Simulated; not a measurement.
# SiGe (NiAs type): Wannier functions and tight-binding models

Aim: build maximally localised Wannier functions for SiGe (NiAs type) from several sets of trial orbitals, and check spreads and centres, and how well the models interpolate the bands. The runs, in order: PBE, anion s p, 6×6×4; PBE, anion s p, 6×6×2; PBE, anion s p, 12×12×4; PBE, anion p, 6×6×4; PBE, all s p, disentangled, 6×6×4; r2SCAN, anion s p, 6×6×4; r2SCAN, anion p, 6×6×4; r2SCAN, all s p, disentangled, 6×6×4 (level, trial orbitals, Wannier mesh).

Computed with an electronic-structure code (plane waves, PAW, unless a step's input says otherwise).

2 further runs of the same task are left out: 2 that didn't finish.

### 1 Starting point

It takes space group P6_3/mmc (No. 194, hexagonal). Conventional cell: a = 3.686 Å, b = 3.686 Å, c = 6.131 Å, α = 90.00°, β = 90.00°, γ = 120.00°. Ge (site symmetry -3m) is surrounded by 6 Si at 2.62 Å. Si (site symmetry -6m2) has 6 Ge at 2.62 Å as nearest neighbours.

Coordinates:

```
CELL_PARAMETERS angstrom
3.68624 0.00000 0.00000
-1.84312 3.19238 0.00000
0.00000 0.00000 6.13068
ATOMIC_POSITIONS crystal
Ge 0.00000 0.00000 0.00000
Ge 0.00000 0.00000 0.50000
Si 0.33333 0.66667 0.25000
Si 0.66667 0.33333 0.75000
```

Cell and atoms come from an earlier r2SCAN relaxation.

### 2 PBE, anion s p, 6×6×4

The input, input.yaml:

```yaml
crystal:
  lattice:
    - [3.6862437516, 0.0, 0.0]
    - [-1.8431218758, 3.1923807334, 0.0]
    - [0.0, 0.0, 6.1306785876]
  atoms:
    - { symbol: Ge, position: [0.0, 0.0, 0.0] }
    - { symbol: Ge, position: [0.0, 0.0, 0.5] }
    - { symbol: Si, position: [0.3333333333, 0.6666666667, 0.25] }
    - { symbol: Si, position: [0.6666666667, 0.3333333333, 0.75] }
kpoints:
  mp_grid: { grid: [6, 6, 4] }
  band_path:
    path:
      - [[0.0, 0.0, 0.0], [0.5, 4.768266514091e-18, 0.0], [0.3333333333333, 0.3333333333333, 0.0], [0.0, 0.0, 0.0], [0.0, 0.0, 0.5], [0.5, 4.768266514091e-18, 0.5], [0.3333333333333, 0.3333333333333, 0.5], [0.0, 0.0, 0.5]]
      - [[0.5, 4.768266514091e-18, 0.5], [0.5, 4.768266514091e-18, 0.0]]
      - [[0.3333333333333, 0.3333333333333, 0.5], [0.3333333333333, 0.3333333333333, 0.0]]
    npoints: 10
hamiltonian:
  xc: pbe
scf:
  occupations: { method: fermi_dirac, width: 0.02 }
  n_extra_bands: 6
output:
  forces: false
  stress: false
  eigenvalues: true
  wannier:
    kmesh: [6, 6, 4]
    projections: [{ species: Ge, l: s, shell: 4 }, { species: Ge, l: p, shell: 4 }]
    minimise: true
    write_hr: true
    conv_tol: 1.0e-08
    max_iter: 3000
```

Run with:

```sh
dft run input.yaml --threads 4 --pin off --max-ram 3686MiB --backend cpu --events-out ev --progress --plain --runs-dir out
```

Standard output:

```text
Warning: RAYON_NUM_THREADS=4 ignored (pool sized by the plan → 4); use --threads N
scf.n_extra_bands = 6 over 18 filled bands (N_el = 36.0): the run solves 24 bands
Engine: dft, x86_64-unknown-linux-gnu
Pseudopotentials: kind: paw
Pseudopotential: Ge, paw, valence charge 14, recommended cutoff 420 eV (normal), Ge.paw
Pseudopotential: Si, paw, valence charge 4, recommended cutoff 420 eV (normal), Si.paw
Functional definition: PBE
  parameter kappa = 0.804
  parameter beta = 0.06672455060314922
  exchange = pbe_x(kappa = kappa, mu = beta*pi^2/3)
  correlation = pbe_c(beta = beta)
Crystal: 4 atoms, lattice volume = 72.145 Å³
Basis set: ecut = 420 eV, 1401 PW (Γ)
Bands: 24, of which v1, the nominal top of the filled ones, is band 18 counted from 1 (17 counted from 0)
Symmetry: 24 space group operations
Space group: P63/mmc (ITA 194), of the structure as read, at distance tolerance 4.2e-5 Å
k-points: 21 of 144
Non-local potential: Ge, projectors of the file, l = 0: 2, l = 1: 2, l = 2: 3, l = 3: 1
Non-local potential: Si, projectors of the file, l = 0: 2, l = 1: 2, l = 2: 2
PAW form: soft (Blöchl's): semilocal exchange-correlation on the pseudo side does not see the compensation charge
PAW one-centre angular grid: Ge, 590 points (default); XC on 64 Gauss nodes
PAW one-centre angular grid: Si, 110 points (default); XC on 64 Gauss nodes
Initial density: superposition of atomic densities (neutral atoms: chi_scale 0, normalization atom), corrected by the library's trained network
Initial wavefunctions: pseudopotential atomic-orbital guess
Functional: x = pbe(κ = 0.804, μ = 0.2195149727645171), c = pbe(β = 0.06672455060314922)
SCF iter   1: F=—  HF=-9860.036815 eV  |F-HF|=—  |Δ(HF+E_count)|=         —  Δρ=2.59e-3  dr2=5.91e-3  ethr=1.77e-3  ⟨swp⟩=6.5  Hψ=2493  notcnv=0
preconditioner: auto → Resta (q_TF=auto, 2.430 Å⁻¹)  ε∞=2.8  [insulator: Δε(μ)=0.170 eV  Ē_g=19.326 eV  σ=0.020 eV  W_gap=0.70  n_scr=22 (ndim 8)  ℏωp=26.2 eV  f_vac=0.000  D(μ)=1.03/eV (n_scr^D=2)  ε∞_Penn≈2.8]
SCF iter   2: F=—  HF=-9860.035410 eV  |F-HF|=—  |Δ(HF+E_count)|=   1.41e-3  Δρ=1.37e-3  dr2=1.40e-3  ethr=1.64e-5  ⟨swp⟩=2.0  Hψ=764  notcnv=0  defer=23
SCF iter   3: F=—  HF=-9860.035461 eV  |F-HF|=—  |Δ(HF+E_count)|=   5.08e-5  Δρ=3.34e-4  dr2=3.53e-5  ethr=3.90e-6  ⟨swp⟩=3.0  Hψ=863  notcnv=0  defer=23
SCF iter   4: F=—  HF=-9860.035432 eV  |F-HF|=—  |Δ(HF+E_count)|=   2.94e-5  Δρ=1.26e-4  dr2=8.01e-6  ethr=9.79e-8  ⟨swp⟩=2.0  Hψ=839  notcnv=0  defer=23
SCF iter   5: F=—  HF=-9860.035436 eV  |F-HF|=—  |Δ(HF+E_count)|=   4.13e-6  Δρ=3.34e-5  dr2=6.47e-7  ethr=2.22e-8  ⟨swp⟩=2.0  Hψ=629  notcnv=0  defer=23
SCF iter   6: F=-9860.035436 eV  HF=-9860.035436 eV  |F-HF|=2.81e-8  |Δ(HF+E_count)|=   1.03e-7  Δρ=7.03e-6  dr2=3.45e-8  ethr=2.78e-10  ⟨swp⟩=5.6  Hψ=1393  notcnv=0
SCF 1 converged in 6 iterations: F = -9860.035436 eV  dr2 = 3.45e-8
NSCF: frozen V_eff on 93 k-points
NSCF: frozen V_eff on 25 k-points
the Wannier pass solved 25 of the 144 points of its mesh, and has the states at the others by symmetry: states obtained by the crystal's operations at points that were solved too leave a residual of 1.91e-13 eV (read by the count's bands and the next), within 5.56e-6 eV
NSCF: frozen V_eff on 25 k-points
the Wannier pass solved 25 of the 144 points of its mesh, and has the states at the others by symmetry: states obtained by the crystal's operations at points that were solved too leave a residual of 2.86e-13 eV (read by the count's bands and the next), within 5.56e-6 eV
SCF converged after 6 iterations
Free energy (F): -9860.035436 eV
Harris-Foulkes:  -9860.035436 eV  (|F-HF|=2.81e-8)
Internal energy: -9860.034063 eV  (E = F + TS)
E sigma→0 (E₀):  -9860.034749 eV
Entropy (-TS):   -0.001373 eV (-0.343 meV/atom)
Fermi energy:    9.702634 eV
--- Per-component energies (eV) ---
  E_band       = -229.957326
  E_kinetic    = 301.438597
  E_local      = -4936.240162  (includes V_loc(G=0)·N_el)
  E_nonlocal   = 886.412197
  E_hartree    = 2183.343629
  E_xc         = -261.969707
  E_vxc        = -223.245653  (∫ρ·V_xc dr)
  E_paw        = -5061.699892  (= ΣΔE_a)
  E_vpaw       = -625.011792  (= ΣTr[D̂ρ^β])
  E_aug_tail   = 0.000675  (compensation charges beyond the density's cutoff)
  E_ewald      = -2971.319400
  E_smearing   = -0.001373  (= −TS)
  E_closure    = 0.000000  (closes the sum)
  Σ components = -9860.035436   (vs F -9860.035436, Δ=0.00e0)
--- Band table (eV; the first three rows and the last of 21) ---
  k-point 0: bands = ["-14.9741", "-14.9473", "-14.9473", "-14.9204", "-14.9204", "-14.9026", "-14.9026", "-14.8982", "-14.8964", "-14.8964", "-3.5679", "0.1134", "0.5127", "9.1282", "9.1282", "10.1014", "10.1467", "10.8806", "10.8806", "12.5612", "12.5612", "12.7551", "14.4507", "14.4507"]
  k-point 1: bands = ["-14.9629", "-14.9432", "-14.9432", "-14.9241", "-14.9241", "-14.9093", "-14.9018", "-14.9018", "-14.8975", "-14.8975", "-3.3250", "-1.3873", "2.4649", "7.7627", "9.3370", "9.3370", "10.5967", "10.5967", "11.1257", "12.4146", "12.5039", "12.5039", "13.7734", "13.7734"]
  k-point 2: bands = ["-14.9361", "-14.9361", "-14.9335", "-14.9335", "-14.9335", "-14.9335", "-14.8999", "-14.8999", "-14.8999", "-14.8999", "-2.5966", "-2.5966", "4.9959", "4.9959", "9.9100", "9.9100", "9.9100", "9.9100", "11.7485", "11.7485", "12.9065", "12.9065", "12.9065", "12.9065"]
  k-point 20: bands = ["-14.9402", "-14.9402", "-14.9379", "-14.9379", "-14.9274", "-14.9274", "-14.8937", "-14.8937", "-14.8932", "-14.8932", "0.7558", "0.7558", "1.9617", "1.9617", "4.4374", "4.4374", "8.7554", "8.7554", "10.2905", "10.2905", "11.5418", "11.5418", "16.5454", "16.5454"]
Wannier search: line search 1 of at most 3000: gauge-dependent spread (as the search counts it) 7.6545107 Å², largest recent change 1.6e0 Å² and fall left 1.1e-2 Å² against conv_tol 1.0e-8 Å², 0 stops escaped
```

Run time: 15 s. Hardware: 4 threads of AMD EPYC (Zen 3), shared host; peak memory 0.41 GiB.

wannier.win names the bands that the functions span: combinations of 11-23 (counted from 1; 18 are filled by count, though the bands overlap). Combinations are drawn from entangled bands, so such a model needn't follow any one band.

The head of wannier.spreads.toml:

```toml
omega_i_ang2 = 22.49203481492603
omega_d_ang2 = 0.010135052536336014
omega_od_ang2 = 5.0394085917812
omega_total_ang2 = 27.541578459243567
least_projectability = 0.5191016763700609
b_vectors_match_mmn = true
n_iter = 57
converged = true
rejected_fitted_steps = 0
```

The functions (centres in Å, on-site energies from the highest level of the last filled band):

| n | x | y | z | spread (Å²) | on-site (eV) | nearest atoms | distance (Å) |
| --- | --- | --- | --- | --- | --- | --- | --- |
| 1 | 0.000 | 0.664 | 0.185 | 3.096 | -6.742 | Ge1 | 0.69 |
| 2 | 0.000 | -0.664 | 3.251 | 3.096 | -6.742 | Ge2 | 0.69 |
| 3 | 0.000 | 0.000 | -0.564 | 4.482 | -5.468 | Ge1 | 0.56 |
| 4 | -0.575 | -0.332 | 0.185 | 3.096 | -6.742 | Ge1 | 0.69 |
| 5 | 0.575 | -0.332 | 0.185 | 3.096 | -6.742 | Ge1 | 0.69 |
| 6 | 0.000 | 0.000 | 2.501 | 4.482 | -5.468 | Ge2 | 0.56 |
| 7 | -0.575 | 0.332 | 3.251 | 3.096 | -6.742 | Ge2 | 0.69 |
| 8 | 0.575 | 0.332 | 3.251 | 3.096 | -6.742 | Ge2 | 0.69 |

The largest hoppings ⟨m, 0|H|n, R⟩, one of each Hermitian pair (signs follow the phases of the functions):

| m | n | R | distance (Å) | t (eV) |
| --- | --- | --- | --- | --- |
| 6 | 3 | 0 0 1 | 3.07 | 1.735 |
| 3 | 6 | 0 0 0 | 3.07 | 1.735 |
| 7 | 8 | 0 0 0 | 1.15 | 1.502 |
| 4 | 5 | 0 0 0 | 1.15 | -1.502 |
| 2 | 7 | 0 0 0 | 1.15 | 1.502 |
| 2 | 8 | 0 0 0 | 1.15 | -1.502 |
| 1 | 4 | 0 0 0 | 1.15 | 1.502 |
| 1 | 5 | 0 0 0 | 1.15 | 1.502 |
| 6 | 7 | 0 0 0 | 1.00 | -1.380 |
| 3 | 5 | 0 0 0 | 1.00 | -1.380 |
| 3 | 4 | 0 0 0 | 1.00 | -1.380 |
| 6 | 8 | 0 0 0 | 1.00 | 1.380 |
| 1 | 3 | 0 0 0 | 1.00 | 1.380 |
| 2 | 6 | 0 0 0 | 1.00 | 1.380 |

Interpolated bands at the corners of the path, eV from the highest level of the last filled band:

| point | e1 | e2 | e3 | e4 | e5 | e6 | e7 | e8 |
| --- | --- | --- | --- | --- | --- | --- | --- | --- |
| Γ | -14.72 | -11.06 | -10.62 | -2.04 | -2.04 | -1.07 | 1.39 | 1.39 |
| M | -12.03 | -10.42 | -8.68 | -7.11 | -6.14 | -4.33 | -0.59 | 2.31 |
| K | -11.36 | -9.39 | -9.39 | -8.19 | -6.55 | -4.99 | -4.99 | 2.88 |
| Γ | -14.72 | -11.06 | -10.62 | -2.04 | -2.04 | -1.07 | 1.39 | 1.39 |
| A | -13.76 | -13.76 | -6.17 | -6.17 | -1.26 | -1.26 | -1.26 | -1.26 |
| L | -11.10 | -11.10 | -9.17 | -9.17 | -3.36 | -3.36 | -3.10 | -3.10 |
| H | -10.41 | -10.41 | -8.63 | -8.63 | -6.73 | -6.73 | -2.41 | -2.41 |
| A | -13.76 | -13.76 | -6.17 | -6.17 | -1.26 | -1.26 | -1.26 | -1.26 |
| L | -11.10 | -11.10 | -9.17 | -9.17 | -3.36 | -3.36 | -3.10 | -3.10 |
| M | -12.03 | -10.42 | -8.68 | -7.11 | -6.14 | -4.33 | -0.59 | 2.31 |
| H | -10.41 | -10.41 | -8.63 | -8.63 | -6.73 | -6.73 | -2.41 | -2.41 |
| K | -11.36 | -9.39 | -9.39 | -8.19 | -6.55 | -4.99 | -4.99 | 2.88 |

Along the path each interpolated band stays within 0.10, 0.26, 0.58, 0.71, 0.38, 0.53, 0.60, 0.60 eV of the nearest computed level, from the lowest band up.

### 3 PBE, anion s p, 6×6×2

input.yaml: that of step 2 with these lines changed.

```diff
@@ -28,3 +28,3 @@
   wannier:
-    kmesh: [6, 6, 4]
+    kmesh: [6, 6, 2]
     projections: [{ species: Ge, l: s, shell: 4 }, { species: Ge, l: p, shell: 4 }]
```

Run with:

```sh
dft run input.yaml --threads 4 --pin off --max-ram 3686MiB --backend cpu --events-out ev --progress --plain --runs-dir out
```

Standard output, shortened:

```text
Warning: RAYON_NUM_THREADS=4 ignored (pool sized by the plan → 4); use --threads N
scf.n_extra_bands = 6 over 18 filled bands (N_el = 36.0): the run solves 24 bands
[...]
[... 4 set-up lines as earlier in the session ...]
[...]
Crystal: 4 atoms, lattice volume = 72.145 Å³
[...]
SCF converged after 6 iterations
Free energy (F): -9860.035436 eV
[...]
E sigma→0 (E₀):  -9860.034749 eV
Entropy (-TS):   -0.001373 eV (-0.343 meV/atom)
Fermi energy:    9.702634 eV
[...]
--- Band table (eV; the first three rows and the last of 21) ---
[... band rows left out ...]
[...]
Wannier search: line search 1 of at most 3000: gauge-dependent spread (as the search counts it) 7.5226399 Å², largest recent change 1.3e0 Å² and fall left 9.2e-3 Å² against conv_tol 1.0e-8 Å², 0 stops escaped
```

Run time: 12 s. Hardware: 4 threads of AMD EPYC (Zen 3), shared host; peak memory 0.38 GiB.

wannier.win names the bands that the functions span: combinations of 11-23 (counted from 1; 18 are filled by count, though the bands overlap). Combinations are drawn from entangled bands, so such a model needn't follow any one band.

The head of wannier.spreads.toml:

```toml
omega_i_ang2 = 18.855724804789645
omega_d_ang2 = 0.009287647026817962
omega_od_ang2 = 4.871099851200874
omega_total_ang2 = 23.736112303017336
least_projectability = 0.5191016763138802
b_vectors_match_mmn = true
n_iter = 49
converged = true
rejected_fitted_steps = 0
```

The functions (centres in Å, on-site energies from the highest level of the last filled band):

| n | x | y | z | spread (Å²) | on-site (eV) | nearest atoms | distance (Å) |
| --- | --- | --- | --- | --- | --- | --- | --- |
| 1 | 0.000 | 0.680 | 0.190 | 2.782 | -6.751 | Ge1 | 0.71 |
| 2 | -0.589 | 0.340 | 3.255 | 2.782 | -6.751 | Ge2 | 0.71 |
| 3 | 0.000 | 0.000 | -0.563 | 3.522 | -5.265 | Ge1 | 0.56 |
| 4 | -0.589 | -0.340 | 0.190 | 2.782 | -6.751 | Ge1 | 0.71 |
| 5 | 0.589 | -0.340 | 0.190 | 2.782 | -6.751 | Ge1 | 0.71 |
| 6 | 0.000 | 0.000 | 2.502 | 3.522 | -5.265 | Ge2 | 0.56 |
| 7 | 0.589 | 0.340 | 3.255 | 2.782 | -6.751 | Ge2 | 0.71 |
| 8 | 0.000 | -0.680 | 3.255 | 2.782 | -6.751 | Ge2 | 0.71 |

Along the path each interpolated band stays within 0.09, 0.25, 0.58, 0.95, 0.43, 0.54, 0.59, 0.61 eV of the nearest computed level, from the lowest band up.

### 4 PBE, anion s p, 12×12×4

input.yaml: that of step 3 with these lines changed.

```diff
@@ -28,3 +28,3 @@
   wannier:
-    kmesh: [6, 6, 2]
+    kmesh: [12, 12, 4]
     projections: [{ species: Ge, l: s, shell: 4 }, { species: Ge, l: p, shell: 4 }]
```

Run with:

```sh
dft run input.yaml --threads 4 --pin off --max-ram 3686MiB --backend cpu --events-out ev --progress --plain --runs-dir out
```

Standard output, shortened:

```text
Warning: RAYON_NUM_THREADS=4 ignored (pool sized by the plan → 4); use --threads N
scf.n_extra_bands = 6 over 18 filled bands (N_el = 36.0): the run solves 24 bands
[...]
[... 4 set-up lines as earlier in the session ...]
[...]
Crystal: 4 atoms, lattice volume = 72.145 Å³
[...]
SCF converged after 6 iterations
Free energy (F): -9860.035436 eV
[...]
E sigma→0 (E₀):  -9860.034749 eV
Entropy (-TS):   -0.001373 eV (-0.343 meV/atom)
Fermi energy:    9.702634 eV
[...]
--- Band table (eV; the first three rows and the last of 21) ---
[... band rows left out ...]
[...]
Wannier search: line search 1 of at most 3000: gauge-dependent spread (as the search counts it) 7.5812325 Å², largest recent change 2.0e0 Å² and fall left 6.9e-3 Å² against conv_tol 1.0e-8 Å², 0 stops escaped
```

Wall time 35 s (4 threads of AMD EPYC (Zen 3), shared host); peak memory 0.74 GiB.

wannier.win names the bands that the functions span: combinations of 11-24 (counted from 1; 18 are filled by count, though the bands overlap). Combinations are drawn from entangled bands, so such a model needn't follow any one band.

The head of wannier.spreads.toml:

```toml
omega_i_ang2 = 26.572598994011287
omega_d_ang2 = 0.00720774890551415
omega_od_ang2 = 4.6892007675786695
omega_total_ang2 = 31.26900751049547
least_projectability = 0.5191016764383035
b_vectors_match_mmn = true
n_iter = 55
converged = true
rejected_fitted_steps = 0
```

The functions (centres in Å, on-site energies from the highest level of the last filled band):

| n | x | y | z | spread (Å²) | on-site (eV) | nearest atoms | distance (Å) |
| --- | --- | --- | --- | --- | --- | --- | --- |
| 1 | -0.551 | -0.318 | 0.190 | 3.591 | -6.692 | Ge1 | 0.66 |
| 2 | 0.000 | -0.636 | 3.256 | 3.591 | -6.692 | Ge2 | 0.66 |
| 3 | 0.000 | 0.000 | -0.578 | 4.863 | -5.539 | Ge1 | 0.58 |
| 4 | 0.551 | -0.318 | 0.190 | 3.591 | -6.692 | Ge1 | 0.66 |
| 5 | 0.000 | 0.636 | 0.190 | 3.591 | -6.692 | Ge1 | 0.66 |
| 6 | 0.000 | 0.000 | 2.488 | 4.863 | -5.539 | Ge2 | 0.58 |
| 7 | -0.551 | 0.318 | 3.256 | 3.591 | -6.692 | Ge2 | 0.66 |
| 8 | 0.551 | 0.318 | 3.256 | 3.591 | -6.692 | Ge2 | 0.66 |

Along the path each interpolated band stays within 0.10, 0.12, 0.58, 0.71, 0.49, 0.41, 0.47, 0.60 eV of the nearest computed level, from the lowest band up.

(Part 1 of 3 ends here.)
